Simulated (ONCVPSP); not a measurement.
# N: generating and testing an ONCV potential

Task: generate the file, and judge it by its errors in other configurations, its logarithmic derivatives, its ghosts and its cutoff.

Program: ONCVPSP 4.0.1. Reference atom: PBE, scalar-relativistic, spherical and spin-unpolarised. All values are calculated.

**1. The design**

The settings as typed:

```
element                 : nitrogen (N, Z = 7)
type                    : optimised norm-conserving Vanderbilt (ONCV)
frozen core             : [He]
valence charge          : 5
reference configuration : 2s2 2p3
partial waves           : 2s: rc 0.70 bohr, ncon 4, nbas 9, qcut 8 1/bohr, 2 projectors, debl 1.9 Ha; 2p: rc 1.85 bohr, ncon 4, nbas 9, qcut 8.6 1/bohr, 3 projectors, debl 1.1 Ha
local potential         : polynomial inside 0.65 bohr (lpopt 5, dvloc0 0 Ha)
core correction         : Teter function, fcfact 5.75, rcfact 1.7
```

The outer shells as boxes (Hund's rule for the drawing; the calculation is spin-unpolarised):

```
[He] core
2s [↑↓]
2p [↑ ][↑ ][↑ ]
```

**2. The generation run**

The input, N.dat:

```
# ATOM AND REFERENCE CONFIGURATION
# atsym  z   nc   nv     iexc    psfile
  N 7.00    1    2        4      upf
#
#   n    l    f
    1    0    2.00
    2    0    2.00
    2    1    3.00
#
# PSEUDOPOTENTIAL AND OPTIMIZATION
# lmax
    1
#
#   l,   rc,      ep,       ncon, nbas, qcut
    0    0.70    0.00    4    9    8.00
    1    1.85    0.00    4    9    8.60
#
# LOCAL POTENTIAL
# lloc, lpopt,  rc(5),   dvloc0
    4    5    0.65    0.00
#
# VANDERBILT-KLEINMAN-BYLANDER PROJECTORs
# l, nproj, debl
    0    2    1.90
    1    3    1.10
#
# MODEL CORE CHARGE
# icmod, fcfact, rcfact
    3    5.75    1.70
#
# LOG DERIVATIVE ANALYSIS
# epsh1, epsh2, depsh
   -2.00    5.00    0.02
#
# OUTPUT GRID
# rlmax, drl
    6.00    0.01
#
# TEST CONFIGURATIONS
# ncnf
    4
# nvcnf
#   n    l    f
    2
    2    0    2.00
    2    1    2.00
#
    2
    2    0    2.00
    2    1    1.00
#
    2
    2    0    2.00
    2    1    0.00
#
    2
    2    0    1.00
    2    1    4.00
#
```

Launch:

```console
$ oncvpsp.x < N.dat > N.out
```

Output in N.out (without the consistency checks and plot data):

```text
ONCVPSP  (Optimized Norm-Conservinng Vanderbilt PSeudopotential)
scalar-relativistic version 4.0.1

#   n    l    f        energy (Ha)
    1    0    2.00    -1.4138222E+01
    2    0    2.00    -6.8290674E-01
    2    1    3.00    -2.6054783E-01

Reference configufation results
  iterations    23
  all-electron total energy (Ha)   -5.44530351D+01

Begin loop to  construct optimized pseudo wave functions
and semi-local pseudopoentials for all angular momenta

   Wellstate for l =  0  n =  3
     eigenvalue =   1.2171
     asymptotic potential =   1.7171
     half-point radius =  2.4033

Calculating optimized projector #   1

 for l=   0

    Fraction of norm inside rc  0.113829
    Optimizing pswf for qcut=   8.01 a_B^-1,  ecut=  32.11 Ha
    Residual kinetic energy error=  1.10D-03 Ha

    Energy error per electron        Cutoff
         Ha          eV             Ha
         0.01000     0.27211       19.22
         0.00100     0.02721       41.21
         0.00010     0.00272      442.82
         0.00001     0.00027      523.79

Calculating optimized projector #   2

 for l=   0

    Fraction of norm inside rc  0.051006
    Optimizing pswf for qcut=   8.01 a_B^-1,  ecut=  32.11 Ha
    Residual kinetic energy error=  4.47D-03 Ha

    Energy error per electron        Cutoff
         Ha          eV             Ha
         0.01000     0.27211       19.13
         0.00100     0.02721      110.13
         0.00010     0.00272      535.22
         0.00001     0.00027      637.84

   Wellstate for l =  1  n =  3
     eigenvalue =   0.8395
     asymptotic potential =   1.3395
     half-point radius =  3.0727

   Wellstate for l =  1  n =  4
     eigenvalue =   1.9395
     asymptotic potential =   2.4395
     half-point radius =  3.6051

Calculating optimized projector #   1

 for l=   1

    Fraction of norm inside rc  0.739074
    Optimizing pswf for qcut=   8.59 a_B^-1,  ecut=  36.93 Ha
    Residual kinetic energy error=  1.59D-08 Ha

    Energy error per electron        Cutoff
         Ha          eV             Ha
         0.01000     0.27211       15.95
         0.00100     0.02721       21.39
         0.00010     0.00272       25.81
         0.00001     0.00027       29.54

Calculating optimized projector #   2

 for l=   1

    Fraction of norm inside rc  0.220665
    Optimizing pswf for qcut=   8.59 a_B^-1,  ecut=  36.93 Ha
    Residual kinetic energy error=  1.50D-07 Ha

    Energy error per electron        Cutoff
         Ha          eV             Ha
         0.01000     0.27211       17.14
         0.00100     0.02721       23.04
         0.00010     0.00272       27.97
         0.00001     0.00027       31.72

Calculating optimized projector #   3

 for l=   1

    Fraction of norm inside rc  0.184590
    Optimizing pswf for qcut=   8.59 a_B^-1,  ecut=  36.93 Ha
    Residual kinetic energy error=  6.88D-07 Ha

    Energy error per electron        Cutoff
         Ha          eV             Ha
         0.01000     0.27211       18.47
         0.00100     0.02721       24.66
         0.00010     0.00272       29.57
         0.00001     0.00027       33.23

Construct Vanderbilt / Kleinmman-Bylander projectors

B matrix Hermiticity error, ll=   0
   1   2    7.7040E-05

  Orthonormal projector coefficients -5.2632E+03  7.7184E+00

B matrix Hermiticity error, ll=   1
   1   2    4.7520E-05
   1   3   -6.3284E-05
   2   3    3.9343E-05

  Orthonormal projector coefficients  2.3400E+00 -1.3154E+00 -1.1269E+00

Model core correction analysis
  based on d2Exc/dn_idn_j

d2excae - all-electron derivatives

   -5.195951D-02   -4.408260D-02
   -4.408555D-02   -4.150166D-02

d2excps - pseudofunction derivatives with no core correction

   -5.069424D-02   -4.615290D-02
   -4.615438D-02   -4.335946D-02

rms 2nd derivative error    1.845161E-03

rmatch, rhocmatch    0.4663    5.0844

Teter function model core charge with specified parameters

d2excps - pseudofunction derivatives with core correction

   -4.946867D-02   -4.453172D-02
   -4.453356D-02   -4.141359D-02

rms 2nd derivative error    1.285932E-03

Pseudoatom total energy   -9.651310

Diagnostic tests using Vanderbilt-Kleinman-Bylander pseudopotentials
  1 or more projectors used as specified by nproj input data

   l    rcore       rmatch      e in        delta e   norm test  slope test

   0   0.7004018   0.7216675  -0.6829067   0.0000068   1.0000456   1.0000323
   0   0.7004018   0.7216675   1.2170933   0.0000897   1.0002533   1.0002533

   1   1.8570265   1.9134098  -0.2605478  -0.0000007   1.0000329   1.0000406
   1   1.8570265   1.9134098   0.8394522   0.0000040   1.0000804   1.0000804
   1   1.8570265   1.9134098   1.9394522   0.0000253   1.0000929   1.0000929

 Testing for bound ghosts
   n   l    E NL Schr. Eq   E Basis Diag.   E Cutoff

       0                    -4943.564591    704.81  WARNING - GHOST(-)
   1   0       -0.682900       -0.392459    704.81

   2   1       -0.260549       -0.258869    144.89

 Testing for highly-localized positive-energy ghosts
       l    <radius>/rc     E Basis Diag.   E Cutoff

       0        0.346543       91.734763    704.81  WARNING - GHOST(+)

       0        0.966780      186.457751    704.81  WARNING - GHOST(+)

       0        0.454971      312.908042    704.81  WARNING - GHOST(+)

Test configuration 0

   n   l     f        eae           eps        diff
   1   0  2.0000  -14.13822183
   2   0  2.0000   -0.68290674   -0.68289990    6.84D-06
   2   1  3.0000   -0.26054783   -0.26054850   -6.73D-07

    Total energies and differences
      AE_ref= -5.44530351D+01  AE_tst= -5.44530351D+01  dif=  0.00D+00
      PS_ref= -9.65130988D+00  PS_tst= -9.65130988D+00  dif= -2.31D-14
      PSP excitation error=  2.31D-14

Test configuration 1

   n   l     f        eae           eps        diff
   1   0  2.0000  -14.76144207
   2   0  2.0000   -1.19296401   -1.19212799    8.36D-04
   2   1  2.0000   -0.76027961   -0.75719507    3.08D-03

    Total energies and differences
      AE_ref= -5.44530351D+01  AE_tst= -5.39535657D+01  dif=  4.99D-01
      PS_ref= -9.65130988D+00  PS_tst= -9.15291321D+00  dif=  4.98D-01
      PSP excitation error=  1.07D-03

Test configuration 2

   n   l     f        eae           eps        diff
   1   0  2.0000  -15.57681778
   2   0  2.0000   -1.80659260   -1.80061484    5.98D-03
   2   1  1.0000   -1.37852229   -1.36413779    1.44D-02

    Total energies and differences
      AE_ref= -5.44530351D+01  AE_tst= -5.28932188D+01  dif=  1.56D+00
      PS_ref= -9.65130988D+00  PS_tst= -8.10034290D+00  dif=  1.55D+00
      PSP excitation error=  8.85D-03

Test configuration 3

   n   l     f        eae           eps        diff
   1   0  2.0000  -16.56788995
   2   0  2.0000   -2.50354763   -2.48400204    1.95D-02

    Total energies and differences
      AE_ref= -5.44530351D+01  AE_tst= -5.11629894D+01  dif=  3.29D+00
      PS_ref= -9.65130988D+00  PS_tst= -6.39588919D+00  dif=  3.26D+00
      PSP excitation error=  3.46D-02

Test configuration 4

   n   l     f        eae           eps        diff
   1   0  2.0000  -14.16868230
   2   0  1.0000   -0.69934346   -0.70005382   -7.10D-04
   2   1  4.0000   -0.27594888   -0.27681328   -8.64D-04

    Total energies and differences
      AE_ref= -5.44530351D+01  AE_tst= -5.40301448D+01  dif=  4.23D-01
      PS_ref= -9.65130988D+00  PS_tst= -9.22849511D+00  dif=  4.23D-01
      PSP excitation error=  7.55D-05
```

It took 3.3 s on 1 thread, shared host.

All-electron and pseudo partial waves u(r) = r·R(r), from the program's wave files:

| r (bohr) | 2s AE | 2s PS | 2p AE | 2p PS |
| --- | --- | --- | --- | --- |
| 0.093 | -0.3762 | 0.0624 | 0.0644 | 0.0256 |
| 0.185 | -0.3204 | 0.1337 | 0.1910 | 0.0973 |
| 0.278 | -0.1075 | 0.2244 | 0.3291 | 0.2062 |
| 0.370 | 0.1361 | 0.3298 | 0.4532 | 0.3348 |
| 0.463 | 0.3623 | 0.4523 | 0.5575 | 0.4691 |
| 0.555 | 0.5468 | 0.5699 | 0.6389 | 0.5911 |
| 0.648 | 0.6895 | 0.6901 | 0.7005 | 0.6921 |
| 0.740 | 0.7891 | 0.7891 | 0.7424 | 0.7639 |
| 0.833 | 0.8530 | 0.8529 | 0.7680 | 0.8070 |
| 0.925 | 0.8860 | 0.8860 | 0.7795 | 0.8240 |
| 1.018 | 0.8952 | 0.8952 | 0.7798 | 0.8207 |
| 1.110 | 0.8860 | 0.8860 | 0.7715 | 0.8037 |
| 1.203 | 0.8630 | 0.8629 | 0.7562 | 0.7784 |
| 1.295 | 0.8305 | 0.8305 | 0.7362 | 0.7496 |
| 1.388 | 0.7912 | 0.7911 | 0.7124 | 0.7193 |
| 1.480 | 0.7481 | 0.7481 | 0.6864 | 0.6893 |
| 1.573 | 0.7024 | 0.7024 | 0.6585 | 0.6594 |
| 1.665 | 0.6565 | 0.6565 | 0.6299 | 0.6301 |
| 1.758 | 0.6103 | 0.6103 | 0.6007 | 0.6007 |
| 1.850 | 0.5657 | 0.5657 | 0.5719 | 0.5719 |
| 1.943 | 0.5222 | 0.5222 | 0.5431 | 0.5431 |
| 2.035 | 0.4812 | 0.4812 | 0.5152 | 0.5152 |
| 2.128 | 0.4420 | 0.4420 | 0.4878 | 0.4878 |
| 2.220 | 0.4055 | 0.4054 | 0.4616 | 0.4616 |
| 2.313 | 0.3710 | 0.3709 | 0.4361 | 0.4361 |
| 2.405 | 0.3392 | 0.3392 | 0.4119 | 0.4119 |

Densities times 4π (e/bohr³); a dash where the program caps the true core:

| r (bohr) | pseudo valence | true core | model core |
| --- | --- | --- | --- |
| 0.093 | 1.126 | – | 27.99 |
| 0.278 | 2.953 | – | 19.72 |
| 0.463 | 4.988 | 5.311 | 9.56 |
| 0.648 | 5.69 | 0.5254 | 2.992 |
| 0.833 | 4.913 | 0.05465 | 0.5226 |
| 1.018 | 3.497 | 0.005862 | 0.03264 |
| 1.203 | 2.286 | 0.0006471 | 3.943e-05 |
| 1.388 | 1.456 | 7.3e-05 | 0.0004458 |
| 1.573 | 0.9261 | 8.387e-06 | 1.237e-06 |
| 1.758 | 0.5914 | 1.016e-06 | 2.693e-05 |
| 1.943 | 0.3789 | 1e-07 | 8.612e-07 |
| 2.128 | 0.2439 | 0 | 2.877e-06 |
| 2.313 | 0.1581 | 0 | 3.592e-07 |

**3. Transferability, from the output's test configurations**

Excitation and ionisation energies from 2s2 2p3, with the error of the potential.

| valence configuration | charge | ΔE all-electron (eV) | error AE − PS (meV) |
| --- | --- | --- | --- |
| 2s2 2p2 | +1 | 13.591 | +29 |
| 2s2 2p1 | +2 | 42.445 | +241 |
| 2s2 2p0 | +3 | 89.526 | +942 |
| 2s1 2p4 | 0 | 11.507 | +2.1 |

**4. Does it scatter like the atom?**

Taken from the files of the generation run. The phase is arctan(r·R′/R) of the radial function R, unwrapped, with energies in Ha. A pole is an energy at which the radial function vanishes at the test radius. The pseudo phase is shifted by a multiple of π to meet the all-electron one at the reference energy. Levels narrower than the energy grid can be missing from the poles. The last column is the largest difference on the grid between −0.5 and +0.5 Ha.

| channel | radius (bohr) | reference (Ha) | poles AE | poles PS | window around the reference with phases within 0.05 rad (Ha) | largest difference near zero (rad) |
| --- | --- | --- | --- | --- | --- | --- |
| s | 0.71 | -0.68 | none | none | the whole range | 0.000 |
| p | 1.88 | -0.26 | 0.21, 4.66 | 0.21, 4.66 | the whole range | 0.000 |

Phases (rad) along the scan:

| E (Ha) | s AE | s PS | p AE | p PS |
| --- | --- | --- | --- | --- |
| -1.98 | 0.297 | 0.297 | 1.171 | 1.171 |
| -1.62 | 0.206 | 0.206 | 1.092 | 1.092 |
| -1.26 | 0.109 | 0.109 | 0.949 | 0.949 |
| -0.90 | 0.007 | 0.007 | 0.610 | 0.610 |
| -0.54 | -0.097 | -0.097 | -0.369 | -0.369 |
| -0.18 | -0.202 | -0.202 | -1.237 | -1.237 |
| 0.18 | -0.305 | -0.305 | -1.554 | -1.554 |
| 0.54 | -0.405 | -0.405 | -1.739 | -1.739 |
| 0.90 | -0.500 | -0.500 | -1.925 | -1.925 |
| 1.26 | -0.589 | -0.589 | -2.222 | -2.222 |
| 1.62 | -0.670 | -0.670 | -2.878 | -2.878 |
| 1.98 | -0.745 | -0.745 | -3.764 | -3.764 |
| 2.34 | -0.813 | -0.813 | -4.201 | -4.201 |
| 2.70 | -0.875 | -0.875 | -4.395 | -4.395 |
| 3.06 | -0.930 | -0.931 | -4.502 | -4.502 |
| 3.42 | -0.980 | -0.981 | -4.572 | -4.572 |
| 3.78 | -1.026 | -1.027 | -4.623 | -4.623 |
| 4.14 | -1.067 | -1.069 | -4.663 | -4.663 |
| 4.50 | -1.105 | -1.107 | -4.698 | -4.698 |
| 4.86 | -1.139 | -1.142 | -4.730 | -4.730 |

**5. Plane-wave cutoff and ghosts**

From the same output: the cutoffs (Ha) at which the residual kinetic energy of the hardest occupied pseudo-wave falls to 1 and 0.1 mHa per electron are 41 Ha and 443 Ha.

The program's own ghost test: GHOST(-) flagged for s at -134521.2 eV; GHOST(+) flagged for s at 2496.2 eV, s at 5073.8 eV, s at 8514.7 eV.

Cutoff (Ha) at which the first wave of each channel reaches a given error (Ha per electron):

| error | s | p |
| --- | --- | --- |
| 1.0e-02 | 19.2 | 15.9 |
| 3.2e-03 | 24.4 | 18.8 |
| 1.0e-03 | 41.2 | 21.4 |
| 3.2e-04 | 268.1 | 23.7 |
| 1.0e-04 | 442.8 | 25.8 |
| 3.2e-05 | 486.3 | 27.9 |
| 1.0e-05 | 523.8 | 29.5 |

**6. Results**

```
                                                quantity                                     value
  cutoffs for 1 and 0.1 mHa per electron, occupied waves                          41 Ha and 443 Ha
                                            bound ghosts                        s at -134521.24 eV
                                          GHOST(+) flags  s at 2496 eV, s at 5074 eV, s at 8515 eV
                            largest test error (AE − PS)                     +942 meV, for 2s2 2p0
largest phase difference near zero energy, channels read                                 0.000 rad
 rms error of d²Exc/dn², without and with the model core                         1.85 and 1.29 mHa
```

It has a bound ghost (s), a state that the atom doesn't have, and that rules the file out. The worst unpolarised test, 2s2 2p0, is off by 942 meV on 89.5 eV; by total energies transferability rates as poor. That test lies far up in energy; among those under 40 eV, nearer to bonding, the largest error is 29 meV. By its cutoff, 41 Ha for the looser tolerance, it is hard. The tighter tolerance needs 443 Ha, and converged work needs a cutoff nearer that. At the looser tolerance the 2s wave is the slowest; 2p needs 21 Ha. Near zero energy the phases of the channels with partial waves agree within 0.001 rad. The program also flags highly localised states, GHOST(+) (s). All of this concerns the isolated atom, not yet a solid.
